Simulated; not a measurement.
# K: structure types compared, part 2 of 3

Aim: relax 2 candidate structures of K by the same steps and rank them by energy.

DFT r2SCAN, scalar-relativistic, plane waves, PAW. Earlier steps stand in the parts before.

### Step 6. Relaxing cell and atoms (candidate B)

Input file input.yaml:

```yaml
crystal:
  lattice:
    - [0.0, 4.4383479313, 4.4383479313]
    - [4.4383479313, 0.0, 4.4383479313]
    - [4.4383479313, 4.4383479313, 0.0]
  atoms:
    - { symbol: K, position: [0.5, 0.5, 0.5] }
    - { symbol: K, position: [0.75, 0.75, 0.75] }
basis:
  ecutwfc: 500
kpoints:
  mp_grid: { grid: [12, 12, 12] }
hamiltonian:
  xc: r2scan
scf:
  occupations: { method: gaussian, width: 0.1 }
output:
  forces: true
  stress: true
  eigenvalues: true
relax:
  adjacent_minimum: "off"
  f_tol: 0.01
  max_steps: 80
  cell: { stress_tol: 0.05 }
```

Standard output:

```text
Warning: RAYON_NUM_THREADS=1 ignored (pool sized by the plan → 1); use --threads N
Engine: dft, x86_64-unknown-linux-gnu
Pseudopotentials: kind: paw
Pseudopotential: K, paw, valence charge 9, recommended cutoff 500 eV (meta_gga), K.paw
Functional definition: r2SCAN
  parameter k0 = 0.174
  parameter k1 = 0.065
  parameter a1 = 4.9479
  exchange = r2scan_x(k0 = k0, k1 = k1, a1 = a1)
  correlation = r2scan_c
Crystal: 2 atoms, lattice volume = 174.861 Å³
Basis set: ecut = 500 eV, 4477 PW (Γ), exchange–correlation on 192×192×192 points (64 copies of the dense FFT grid, shifted against one another)
Bands: 13, of which v1, the nominal top of the filled ones, is band 9 counted from 1 (8 counted from 0)
Symmetry: 48 space group operations
Space group: Fd-3m (ITA 227), of the structure as read, at distance tolerance 5.6e-5 Å
k-points: 72 of 1728
Non-local potential: K, projectors of the file, l = 0: 3, l = 1: 2, l = 2: 2
PAW form: soft (Blöchl's): semilocal exchange-correlation on the pseudo side does not see the compensation charge
PAW frozen core: K, regenerated for the run's functional (the file was generated under x = pbe(κ = 0.804, μ = 0.2195149727645171), c = pbe(β = 0.06672455060314922))
PAW one-centre angular grid: K, 302 points (default); XC on 160 Gauss nodes
Initial density: superposition of atomic densities (neutral atoms: chi_scale 0, normalization atom), corrected by the library's trained network
Initial wavefunctions: pseudopotential atomic-orbital guess
Functional: x = r2scan, c = r2scan; τ floored in thin density (d = 2e-4 eV/Å³)
SCF iter   1: F=—  HF=-3084.217439 eV  |F-HF|=—  |Δ(HF+E_count)|=         —  Δρ=3.48e-3  dr2=5.49e-2  dr2_τ=7.57e-4  ethr=1.77e-3  ⟨swp⟩=5.6  Hψ=5631  notcnv=0
preconditioner: auto → LDOS  [metal: Δε(μ)=0.031 eV  Ē_g=2.540 eV  σ=0.100 eV  W_gap=0.17  n_scr=14 (ndim 8)  ℏωp=4.0 eV  f_vac=0.029  D(μ)=1.55/eV (n_scr^D=8)  β→1.0]
SCF iter   2: F=—  HF=-3084.221949 eV  |F-HF|=—  |Δ(HF+E_count)|=   4.51e-3  Δρ=1.41e-3  dr2=1.28e-2  dr2_τ=5.61e-4  ethr=3.05e-4  ⟨swp⟩=3.1  Hψ=2371  notcnv=0  defer=1
preconditioner: auto → Kerker (q_TF=auto, 1.868 Å⁻¹)  [metal: Δε(μ)=0.036 eV  Ē_g=2.534 eV  σ=0.100 eV  W_gap=0.20  n_scr=14 (ndim 8)  ℏωp=4.0 eV  f_vac=0.000  D(μ)=1.59/eV (n_scr^D=8)  β→0.5]
SCF iter   3: F=—  HF=-3084.230850 eV  |F-HF|=—  |Δ(HF+E_count)|=   8.90e-3  Δρ=7.60e-4  dr2=4.27e-3  dr2_τ=1.06e-4  ethr=7.13e-5  ⟨swp⟩=2.0  Hψ=1287  notcnv=0  defer=1
SCF iter   4: F=—  HF=-3084.239151 eV  |F-HF|=—  |Δ(HF+E_count)|=   8.30e-3  Δρ=2.69e-4  dr2=2.90e-4  dr2_τ=2.65e-6  ethr=2.37e-5  ⟨swp⟩=2.6  Hψ=1740  notcnv=0  defer=1
SCF iter   5: F=—  HF=-3084.240974 eV  |F-HF|=—  |Δ(HF+E_count)|=   1.82e-3  Δρ=9.35e-5  dr2=2.66e-5  dr2_τ=5.10e-7  ethr=1.61e-6  ⟨swp⟩=2.9  Hψ=1527  notcnv=0  defer=1
SCF iter   6: F=—  HF=-3084.241064 eV  |F-HF|=—  |Δ(HF+E_count)|=   8.91e-5  Δρ=2.97e-5  dr2=3.16e-6  dr2_τ=3.72e-8  ethr=1.48e-7  ⟨swp⟩=2.9  Hψ=1528  notcnv=0  defer=1
SCF iter   7: F=—  HF=-3084.241070 eV  |F-HF|=—  |Δ(HF+E_count)|=   6.19e-6  Δρ=1.41e-5  dr2=1.68e-6  dr2_τ=6.29e-10  ethr=1.75e-8  ⟨swp⟩=2.0  Hψ=1452  notcnv=0  defer=1
SCF iter   8: F=—  HF=-3084.241070 eV  |F-HF|=—  |Δ(HF+E_count)|=   1.74e-7  Δρ=4.94e-6  dr2=1.87e-7  dr2_τ=1.31e-9  ethr=9.36e-9  ⟨swp⟩=3.0  Hψ=1460  notcnv=0  defer=1
SCF iter   9: F=-3084.241070 eV  HF=-3084.241070 eV  |F-HF|=1.33e-8  |Δ(HF+E_count)|=   4.65e-8  Δρ=2.36e-6  dr2=4.11e-8  dr2_τ=1.65e-10  ethr=5.56e-10  ⟨swp⟩=6.0  Hψ=4665  notcnv=0
SCF 1 converged in 9 iterations: F = -3084.241070 eV  dr2 = 4.11e-8
relax step   1: F+E_penalty+E_count = -3084.24106988 eV  Δ(F+E_penalty+E_count) = +0.000e0 eV  max|allowed force component| = 5.782e-19 eV/Å  Δτ_max = 0.0000 Å  P = +0.269 GPa  Ω = 174.861 Å³  (9 SCF iters, dr2 threshold 1.00e-7 eV, accepted)
Crystal: 2 atoms, lattice volume = 177.163 Å³
Basis set: ecut = 500 eV, 4573 PW (Γ), exchange–correlation on 192×192×192 points (64 copies of the dense FFT grid, shifted against one another)
Initial density: handed on by an earlier stage of this run
Initial wavefunctions: those handed on with the density
iter 1 solved again at ethr=1.22e-6 eV; its pass at ethr=3.10e-3 eV (dr2=2.20e-4 eV) is discarded
SCF iter   1: F=—  HF=-3084.239705 eV  |F-HF|=—  |Δ(HF+E_count)|=         —  Δρ=1.76e-4  dr2=1.54e-4  dr2_τ=1.54e-3  ethr=1.22e-6  ⟨swp⟩=2.1  Hψ=6903  notcnv=0
preconditioner: auto → Kerker (q_TF=auto, 1.864 Å⁻¹)  [metal: Δε(μ)=0.008 eV  Ē_g=2.540 eV  σ=0.100 eV  W_gap=0.05  n_scr=14 (ndim 8)  ℏωp=3.9 eV  f_vac=0.000  D(μ)=1.68/eV (n_scr^D=8)]
SCF iter   2: F=—  HF=-3084.244703 eV  |F-HF|=—  |Δ(HF+E_count)|=   5.00e-3  Δρ=7.40e-5  dr2=3.96e-5  dr2_τ=3.24e-6  ethr=8.54e-7  ⟨swp⟩=2.0  Hψ=1858  notcnv=0
SCF iter   3: F=—  HF=-3084.244716 eV  |F-HF|=—  |Δ(HF+E_count)|=   1.23e-5  Δρ=4.60e-5  dr2=1.93e-5  dr2_τ=3.38e-7  ethr=2.20e-7  ⟨swp⟩=1.9  Hψ=1009  notcnv=0
SCF iter   4: F=—  HF=-3084.244718 eV  |F-HF|=—  |Δ(HF+E_count)|=   2.67e-6  Δρ=2.88e-5  dr2=3.86e-6  dr2_τ=1.13e-7  ethr=1.07e-7  ⟨swp⟩=1.9  Hψ=1014  notcnv=0
SCF iter   5: F=—  HF=-3084.244720 eV  |F-HF|=—  |Δ(HF+E_count)|=   1.74e-6  Δρ=1.75e-5  dr2=5.10e-7  dr2_τ=7.01e-8  ethr=2.15e-8  ⟨swp⟩=2.8  Hψ=1446  notcnv=0
SCF iter   6: F=—  HF=-3084.244720 eV  |F-HF|=—  |Δ(HF+E_count)|=   1.02e-7  Δρ=8.57e-6  dr2=1.93e-7  dr2_τ=1.56e-8  ethr=1.01e-9  ⟨swp⟩=4.9  Hψ=4026  notcnv=0
SCF iter   7: F=-3084.244720 eV  HF=-3084.244720 eV  |F-HF|=1.74e-9  |Δ(HF+E_count)|=   5.73e-8  Δρ=2.24e-6  dr2=1.30e-8  dr2_τ=9.76e-10  ethr=1.01e-9  ⟨swp⟩=4.9  Hψ=3849  notcnv=0
SCF 2 converged in 7 iterations: F = -3084.244720 eV  dr2 = 1.30e-8
relax step   2: F+E_penalty+E_count = -3084.24472028 eV  Δ(F+E_penalty+E_count) = -3.650e-3 eV  max|allowed force component| = 8.095e-18 eV/Å  Δτ_max = 0.0000 Å  P = +0.245 GPa  Ω = 177.163 Å³  energy of the carried Pulay correction = -4.601e-5 eV  (7 SCF iters, dr2 threshold 1.82e-7 eV, accepted)
Crystal: 2 atoms, lattice volume = 204.626 Å³
Basis set: ecut = 500 eV, 5065 PW (Γ), exchange–correlation on 192×192×192 points (64 copies of the dense FFT grid, shifted against one another)
iter 1 solved again at ethr=1.16e-4 eV; its pass at ethr=3.10e-3 eV (dr2=2.09e-2 eV) is discarded
SCF iter   1: F=—  HF=-3083.722438 eV  |F-HF|=—  |Δ(HF+E_count)|=         —  Δρ=2.23e-3  dr2=2.11e-2  dr2_τ=1.93e-1  ethr=1.16e-4  ⟨swp⟩=1.2  Hψ=7390  notcnv=0
preconditioner: auto → Kerker (q_TF=auto, 1.819 Å⁻¹)  [metal: Δε(μ)=0.024 eV  Ē_g=2.369 eV  σ=0.100 eV  W_gap=0.13  n_scr=14 (ndim 8)  ℏωp=3.7 eV  f_vac=0.000  D(μ)=1.63/eV (n_scr^D=8)]
SCF iter   2: F=—  HF=-3084.266036 eV  |F-HF|=—  |Δ(HF+E_count)|=   5.44e-1  Δρ=9.64e-4  dr2=4.67e-3  dr2_τ=9.36e-4  ethr=1.16e-4  ⟨swp⟩=2.0  Hψ=1872  notcnv=0
SCF iter   3: F=—  HF=-3084.266471 eV  |F-HF|=—  |Δ(HF+E_count)|=   4.35e-4  Δρ=5.94e-4  dr2=2.86e-3  dr2_τ=4.19e-5  ethr=2.60e-5  ⟨swp⟩=1.0  Hψ=936  notcnv=0
SCF iter   4: F=—  HF=-3084.267252 eV  |F-HF|=—  |Δ(HF+E_count)|=   7.81e-4  Δρ=3.16e-4  dr2=1.22e-3  dr2_τ=1.48e-5  ethr=1.59e-5  ⟨swp⟩=1.9  Hψ=1010  notcnv=0
SCF iter   5: F=—  HF=-3084.268672 eV  |F-HF|=—  |Δ(HF+E_count)|=   1.42e-3  Δρ=3.28e-4  dr2=2.77e-4  dr2_τ=3.28e-5  ethr=6.80e-6  ⟨swp⟩=3.0  Hψ=1527  notcnv=0
SCF iter   6: F=—  HF=-3084.269160 eV  |F-HF|=—  |Δ(HF+E_count)|=   4.88e-4  Δρ=1.07e-4  dr2=2.83e-5  dr2_τ=3.16e-6  ethr=1.54e-6  ⟨swp⟩=2.9  Hψ=1523  notcnv=0
SCF iter   7: F=—  HF=-3084.269263 eV  |F-HF|=—  |Δ(HF+E_count)|=   1.03e-4  Δρ=1.74e-5  dr2=2.54e-6  dr2_τ=8.38e-9  ethr=1.57e-7  ⟨swp⟩=3.0  Hψ=1595  notcnv=0
SCF iter   8: F=—  HF=-3084.269309 eV  |F-HF|=—  |Δ(HF+E_count)|=   4.57e-5  Δρ=3.55e-5  dr2=3.23e-6  dr2_τ=3.50e-7  ethr=1.41e-8  ⟨swp⟩=3.1  Hψ=1694  notcnv=0
SCF iter   9: F=—  HF=-3084.269310 eV  |F-HF|=—  |Δ(HF+E_count)|=   6.70e-7  Δρ=1.43e-5  dr2=4.43e-7  dr2_τ=5.52e-8  ethr=1.41e-8  ⟨swp⟩=2.0  Hψ=1467  notcnv=0
SCF iter  10: F=-3084.269310 eV  HF=-3084.269310 eV  |F-HF|=1.94e-7  |Δ(HF+E_count)|=   1.74e-7  Δρ=2.00e-6  dr2=3.43e-8  dr2_τ=9.39e-11  ethr=8.37e-10  ⟨swp⟩=8.8  Hψ=5771  notcnv=0
SCF 3 converged in 10 iterations: F = -3084.269310 eV  dr2 = 3.43e-8
relax step   3: F+E_penalty+E_count = -3084.26930984 eV  Δ(F+E_penalty+E_count) = -2.459e-2 eV  max|allowed force component| = 1.850e-17 eV/Å  Δτ_max = 0.0000 Å  P = +0.083 GPa  Ω = 204.626 Å³  energy of the carried Pulay correction = -5.521e-4 eV  (10 SCF iters, dr2 threshold 1.51e-7 eV, accepted)
Crystal: 2 atoms, lattice volume = 222.247 Å³
Basis set: ecut = 500 eV, 5673 PW (Γ), exchange–correlation on 192×192×192 points (64 copies of the dense FFT grid, shifted against one another)
iter 1 solved again at ethr=3.78e-5 eV; its pass at ethr=3.10e-3 eV (dr2=6.80e-3 eV) is discarded
SCF iter   1: F=—  HF=-3084.066967 eV  |F-HF|=—  |Δ(HF+E_count)|=         —  Δρ=1.15e-3  dr2=6.97e-3  dr2_τ=6.19e-2  ethr=3.78e-5  ⟨swp⟩=1.3  Hψ=7274  notcnv=0
preconditioner: auto → Kerker (q_TF=auto, 1.795 Å⁻¹)  [metal: Δε(μ)=0.032 eV  Ē_g=2.298 eV  σ=0.100 eV  W_gap=0.18  n_scr=14 (ndim 8)  ℏωp=3.5 eV  f_vac=0.000  D(μ)=1.57/eV (n_scr^D=0)]
SCF iter   2: F=—  HF=-3084.272992 eV  |F-HF|=—  |Δ(HF+E_count)|=   2.06e-1  Δρ=4.56e-4  dr2=1.00e-3  dr2_τ=2.42e-4  ethr=3.78e-5  ⟨swp⟩=2.0  Hψ=1872  notcnv=0
SCF iter   3: F=—  HF=-3084.273585 eV  |F-HF|=—  |Δ(HF+E_count)|=   5.93e-4  Δρ=2.75e-4  dr2=6.20e-4  dr2_τ=1.12e-5  ethr=5.56e-6  ⟨swp⟩=1.9  Hψ=1012  notcnv=0
SCF iter   4: F=—  HF=-3084.274021 eV  |F-HF|=—  |Δ(HF+E_count)|=   4.36e-4  Δρ=1.94e-4  dr2=2.62e-4  dr2_τ=8.38e-6  ethr=3.45e-6  ⟨swp⟩=3.0  Hψ=1463  notcnv=0
SCF iter   5: F=—  HF=-3084.274363 eV  |F-HF|=—  |Δ(HF+E_count)|=   3.42e-4  Δρ=1.75e-4  dr2=9.01e-5  dr2_τ=9.79e-6  ethr=1.46e-6  ⟨swp⟩=2.3  Hψ=1164  notcnv=0
SCF iter   6: F=—  HF=-3084.274379 eV  |F-HF|=—  |Δ(HF+E_count)|=   1.56e-5  Δρ=9.61e-5  dr2=3.22e-5  dr2_τ=2.50e-6  ethr=5.00e-7  ⟨swp⟩=2.0  Hψ=1038  notcnv=0
SCF iter   7: F=—  HF=-3084.274386 eV  |F-HF|=—  |Δ(HF+E_count)|=   7.36e-6  Δρ=2.58e-5  dr2=2.48e-6  dr2_τ=1.80e-7  ethr=1.79e-7  ⟨swp⟩=2.9  Hψ=1582  notcnv=0
SCF iter   8: F=—  HF=-3084.274335 eV  |F-HF|=—  |Δ(HF+E_count)|=   5.08e-5  Δρ=1.38e-5  dr2=6.59e-7  dr2_τ=4.98e-8  ethr=1.38e-8  ⟨swp⟩=2.9  Hψ=1467  notcnv=0
SCF iter   9: F=—  HF=-3084.274335 eV  |F-HF|=—  |Δ(HF+E_count)|=   1.54e-8  Δρ=3.71e-6  dr2=4.48e-8  dr2_τ=3.81e-9  ethr=3.66e-9  ⟨swp⟩=2.5  Hψ=1522  notcnv=0
SCF iter  10: F=-3084.274335 eV  HF=-3084.274335 eV  |F-HF|=3.60e-10  |Δ(HF+E_count)|=   1.59e-9  Δρ=1.29e-7  dr2=6.37e-11  dr2_τ=1.32e-12  ethr=9.61e-11  ⟨swp⟩=6.7  Hψ=4980  notcnv=0
SCF 4 converged in 10 iterations: F = -3084.274335 eV  dr2 = 6.37e-11
relax step   4: F+E_penalty+E_count = -3084.27433510 eV  Δ(F+E_penalty+E_count) = -5.025e-3 eV  max|allowed force component| = 2.255e-17 eV/Å  Δτ_max = 0.0000 Å  P = +0.013 GPa  Ω = 222.247 Å³  energy of the carried Pulay correction = -8.404e-4 eV  (10 SCF iters, dr2 threshold 1.73e-8 eV, accepted)
Crystal: 2 atoms, lattice volume = 225.686 Å³
Basis set: ecut = 500 eV, 5769 PW (Γ), exchange–correlation on 192×192×192 points (64 copies of the dense FFT grid, shifted against one another)
iter 1 solved again at ethr=1.02e-6 eV; its pass at ethr=3.10e-3 eV (dr2=1.83e-4 eV) is discarded
SCF iter   1: F=—  HF=-3084.267154 eV  |F-HF|=—  |Δ(HF+E_count)|=         —  Δρ=1.73e-4  dr2=1.93e-4  dr2_τ=2.12e-3  ethr=1.02e-6  ⟨swp⟩=2.1  Hψ=7503  notcnv=0
preconditioner: auto → Kerker (q_TF=auto, 1.790 Å⁻¹)  [metal: Δε(μ)=0.025 eV  Ē_g=2.301 eV  σ=0.100 eV  W_gap=0.14  n_scr=14 (ndim 8)  ℏωp=3.5 eV  f_vac=0.004  D(μ)=1.57/eV (n_scr^D=0)]
SCF iter   2: F=—  HF=-3084.274423 eV  |F-HF|=—  |Δ(HF+E_count)|=   7.27e-3  Δρ=5.82e-5  dr2=1.96e-5  dr2_τ=4.33e-6  ethr=1.02e-6  ⟨swp⟩=2.1  Hψ=1876  notcnv=0
SCF iter   3: F=—  HF=-3084.274451 eV  |F-HF|=—  |Δ(HF+E_count)|=   2.79e-5  Δρ=3.68e-5  dr2=1.18e-5  dr2_τ=2.22e-7  ethr=1.09e-7  ⟨swp⟩=3.0  Hψ=1609  notcnv=0
SCF iter   4: F=—  HF=-3084.274454 eV  |F-HF|=—  |Δ(HF+E_count)|=   2.65e-6  Δρ=2.94e-5  dr2=4.34e-6  dr2_τ=1.84e-7  ethr=6.55e-8  ⟨swp⟩=2.9  Hψ=1604  notcnv=0
SCF iter   5: F=—  HF=-3084.274463 eV  |F-HF|=—  |Δ(HF+E_count)|=   9.47e-6  Δρ=1.73e-5  dr2=1.51e-6  dr2_τ=7.94e-8  ethr=2.41e-8  ⟨swp⟩=2.0  Hψ=1016  notcnv=0
SCF iter   6: F=—  HF=-3084.274402 eV  |F-HF|=—  |Δ(HF+E_count)|=   6.09e-5  Δρ=1.12e-5  dr2=6.00e-7  dr2_τ=3.04e-8  ethr=8.40e-9  ⟨swp⟩=2.0  Hψ=1014  notcnv=0
SCF iter   7: F=—  HF=-3084.274402 eV  |F-HF|=—  |Δ(HF+E_count)|=   2.73e-7  Δρ=3.32e-6  dr2=6.14e-8  dr2_τ=2.61e-9  ethr=3.33e-9  ⟨swp⟩=3.0  Hψ=1484  notcnv=0
SCF iter   8: F=—  HF=-3084.274402 eV  |F-HF|=—  |Δ(HF+E_count)|=   9.95e-9  Δρ=1.09e-6  dr2=5.68e-9  dr2_τ=2.66e-10  ethr=3.41e-10  ⟨swp⟩=3.0  Hψ=1585  notcnv=0
SCF iter   9: F=—  HF=-3084.274402 eV  |F-HF|=—  |Δ(HF+E_count)|=   1.97e-9  Δρ=1.85e-7  dr2=1.58e-10  dr2_τ=6.84e-12  ethr=3.16e-11  ⟨swp⟩=2.0  Hψ=1446  notcnv=0
SCF iter  10: F=-3084.274402 eV  HF=-3084.274402 eV  |F-HF|=3.18e-12  |Δ(HF+E_count)|=  2.41e-11  Δρ=1.38e-8  dr2=9.35e-13  dr2_τ=2.31e-14  ethr=1.00e-12  ⟨swp⟩=4.9  Hψ=4732  notcnv=0
SCF 5 converged in 10 iterations: F = -3084.274402 eV  dr2 = 9.35e-13
relax step   5: F+E_penalty+E_count = -3084.27440242 eV  Δ(F+E_penalty+E_count) = -6.731e-5 eV  max|allowed force component| = 2.602e-17 eV/Å  Δτ_max = 0.0000 Å  P = -0.001 GPa  Ω = 225.686 Å³  energy of the carried Pulay correction = -8.937e-4 eV  (10 SCF iters, accepted)
Basis set: ecut = 500 eV, 5769 PW (Γ), exchange–correlation on 200×200×200 points (64 copies of the dense FFT grid, shifted against one another)
Initial wavefunctions: pseudopotential atomic-orbital guess (no wavefunctions were taken with the density)
iter 1 solved again at ethr=6.75e-8 eV; its pass at ethr=3.10e-3 eV (dr2=1.22e-5 eV) is discarded
SCF iter   1: F=—  HF=-3084.276108 eV  |F-HF|=—  |Δ(HF+E_count)|=         —  Δρ=2.08e-4  dr2=1.07e-5  dr2_τ=4.75e-5  ethr=6.75e-8  ⟨swp⟩=3.7  Hψ=9145  notcnv=0
preconditioner: auto → Kerker (q_TF=auto, 1.790 Å⁻¹)  [metal: Δε(μ)=0.029 eV  Ē_g=2.306 eV  σ=0.100 eV  W_gap=0.16  n_scr=14 (ndim 8)  ℏωp=3.5 eV  f_vac=0.006  D(μ)=1.57/eV (n_scr^D=0)]
SCF iter   2: F=—  HF=-3084.276133 eV  |F-HF|=—  |Δ(HF+E_count)|=   2.51e-5  Δρ=1.10e-4  dr2=3.03e-6  dr2_τ=2.49e-6  ethr=5.96e-8  ⟨swp⟩=2.0  Hψ=1448  notcnv=0
SCF iter   3: F=—  HF=-3084.276142 eV  |F-HF|=—  |Δ(HF+E_count)|=   8.70e-6  Δρ=6.84e-6  dr2=1.73e-7  dr2_τ=2.49e-8  ethr=1.68e-8  ⟨swp⟩=2.0  Hψ=1591  notcnv=0
SCF iter   4: F=—  HF=-3084.276110 eV  |F-HF|=—  |Δ(HF+E_count)|=   3.20e-5  Δρ=2.18e-6  dr2=7.09e-8  dr2_τ=9.49e-10  ethr=9.61e-10  ⟨swp⟩=2.5  Hψ=1374  notcnv=0
SCF iter   5: F=—  HF=-3084.276110 eV  |F-HF|=—  |Δ(HF+E_count)|=   1.42e-8  Δρ=1.13e-6  dr2=9.15e-9  dr2_τ=3.43e-10  ethr=3.94e-10  ⟨swp⟩=2.3  Hψ=1186  notcnv=0
SCF iter   6: F=—  HF=-3084.276110 eV  |F-HF|=—  |Δ(HF+E_count)|=   2.86e-8  Δρ=3.93e-7  dr2=1.10e-9  dr2_τ=2.94e-11  ethr=5.08e-11  ⟨swp⟩=2.0  Hψ=1457  notcnv=0
SCF iter   7: F=—  HF=-3084.276110 eV  |F-HF|=—  |Δ(HF+E_count)|=   3.19e-9  Δρ=9.47e-8  dr2=4.31e-11  dr2_τ=1.76e-12  ethr=6.13e-12  ⟨swp⟩=2.2  Hψ=1588  notcnv=0
SCF iter   8: F=-3084.276110 eV  HF=-3084.276110 eV  |F-HF|=8.19e-12  |Δ(HF+E_count)|=  1.04e-10  Δρ=2.61e-8  dr2=4.21e-12  dr2_τ=1.14e-13  ethr=1.00e-12  ⟨swp⟩=5.9  Hψ=3826  notcnv=0
SCF 6 converged in 8 iterations: F = -3084.276110 eV  dr2 = 4.21e-12
relax step   6: F+E_penalty+E_count = -3084.27610979 eV  Δ(F+E_penalty+E_count) = -1.707e-3 eV  max|allowed force component| = 2.486e-17 eV/Å  Δτ_max = 0.0000 Å  P = +0.003 GPa  Ω = 225.686 Å³  stress off target by 2.77e-3 GPa  SCF on the basis re-selected at this cell (its energy is not comparable with the rows above)  (8 SCF iters)
basis re-selected at this cell: Δ(F+E_penalty+E_count) = -1.707e-3 eV, ΔP = +0.004 GPa vs the last step (what re-selecting the basis moved, of the pressure what is left beyond the Pulay correction that the steps carried, after the strain that the cell walked since its last selection, with what the two solves' SCF thresholds leave and, on support functions, any second-order correction that the steps lacked; it is no measure of the basis error at this ecutwfc). The dense FFT grid was sized anew with the basis: this SCF ran on 50×50×50 points, the steps before it on 48×48×48, so part of this shift can come from that change (see relax.cell in the input reference). This SCF's stress stands 2.77e-3 GPa from its target on what of the cell is left free (relax.cell.stress_tol is 5.00e-2 GPa) and its largest allowed force component is 2.49e-17 eV/Å (relax.f_tol is 1.00e-2 eV/Å): within both
SCF converged after 8 iterations
Free energy (F): -3084.276110 eV
Harris-Foulkes:  -3084.276110 eV  (|F-HF|=8.19e-12)
Internal energy: -3084.268278 eV  (E = F + TS)
E sigma→0 (E₀):  -3084.272194 eV
Entropy (-TS):   -0.007832 eV (-3.916 meV/atom)
Fermi energy:    0.469154 eV
--- Per-component energies (eV) ---
  E_band       = -331.850923
  E_kinetic    = 503.262065
  E_local      = -1780.977321  (includes V_loc(G=0)·N_el)
  E_nonlocal   = 25.824351
  E_hartree    = 657.462018
  E_xc         = -263.514672
  E_vxc        = -366.916682  (∫ρ·V_xc dr)
  E_paw        = -1575.833638  (= ΣΔE_a)
  E_vpaw       = -50.412872  (= ΣTr[D̂ρ^β])
  E_aug_tail   = -0.000004  (compensation charges beyond the density's cutoff)
  E_vtau       = 22.445425  (kinetic-family band-sum trace: ∫τ·v_τ [+ j·A + Jᵃ·Aᵃ] dr)
  E_ewald      = -650.098705
  E_core_change = -0.392370  (= ΣΔE_core)
  E_smearing   = -0.007832  (= −TS)
  E_closure    = 0.000000  (closes the sum)
  Σ components = -3084.276110   (vs F -3084.276110, Δ=0.00e0)
--- Forces (eV/Å), atoms counted from 1 ---
  atom   1  K     -0.00000000     0.00000000     0.00000000
  atom   2  K     -0.00000000    -0.00000000    -0.00000000
  max |Σ_I F_I| component: 1.16e-17 eV/Å
--- Stress (GPa, compression-positive) ---
        0.002769       0.000000       0.000000
        0.000000       0.002769       0.000000
        0.000000      -0.000000       0.002769
  P = ⅓ Tr σ = 0.0028 GPa (0.028 kbar)
--- Band table (eV; the first three rows and the last of 72) ---
  k-point 0: bands = ["-33.6881", "-33.6760", "-16.4103", "-16.4103", "-16.4103", "-16.3547", "-16.3547", "-16.3547", "-1.3358", "3.0045", "3.0045", "3.0045", "3.3115"]
  k-point 1: bands = ["-33.6879", "-33.6762", "-16.4108", "-16.4108", "-16.4102", "-16.3549", "-16.3543", "-16.3543", "-1.2957", "2.7282", "2.9580", "2.9580", "3.3687"]
  k-point 2: bands = ["-33.6875", "-33.6766", "-16.4119", "-16.4119", "-16.4100", "-16.3554", "-16.3531", "-16.3531", "-1.1763", "2.2173", "2.8809", "2.8809", "3.3396"]
  k-point 71: bands = ["-33.6820", "-33.6820", "-16.4224", "-16.4224", "-16.3831", "-16.3831", "-16.3433", "-16.3433", "0.7707", "0.7707", "1.1014", "1.1014", "3.5298"]
--- Relaxed structure (5 steps of the walk, 5 accepted, 1 SCFs on fresh bases) ---
  F+E_penalty+E_count = -3084.27610979 eV   max|allowed force component| = 2.486e-17 eV/Å   (the final SCF, on the basis selected at the relaxed cell)
  cell:  # Å, volume = 225.6860 Å³
    - [1.2929506533472556e-33, 4.832348148695834, 4.832348148695834]
    - [4.832348148695834, 1.5063193572247583e-33, 4.832348148695834]
    - [4.832348148695834, 4.832348148695834, -2.7069163924757823e-34]
  atoms:
    - { symbol: K, position: [0.5, 0.5, 0.5] }
    - { symbol: K, position: [0.75, 0.75, 0.75] }
```

Run time: 72 s. Hardware: 1 thread of an x86-64 CPU, shared host; peak memory 1.1 GiB.

The steps of the relaxation:

```csv
step,E - E(step 1) (eV/cell),largest force component (eV/Å),pressure (GPa),volume (Å³)
1,0.0000,0.0000,0.27,174.86
2,-0.0037,0.0000,0.25,177.16
3,-0.0282,0.0000,0.08,204.63
4,-0.0333,0.0000,0.01,222.25
5,-0.0333,0.0000,0.00,225.69
6,-0.0350,0.0000,0.00,225.69
```

Step 1 is the start. Step 6 repeats the geometry before it on a plane-wave basis chosen anew for that cell, so its energy need not be comparable with the rows above.

Lengths and angles in the start's conventional setting:

|  | before | after | change |
| --- | --- | --- | --- |
| a (Å) | 8.877 | 9.665 | +8.9 % |
| b (Å) | 8.877 | 9.665 | +8.9 % |
| c (Å) | 8.877 | 9.665 | +8.9 % |
| volume (Å³/atom) | 87.43 | 112.84 | +29.1 % |
| shortest distance (Å) | 3.844 | 4.185 | +8.9 % |
| space group (0.01 Å) | Fd-3m | Fd-3m | same |

Forces and stress were held to the start's 48 operations: a distortion of lower symmetry was not tested.

(Part 2 of 3 ends here.)
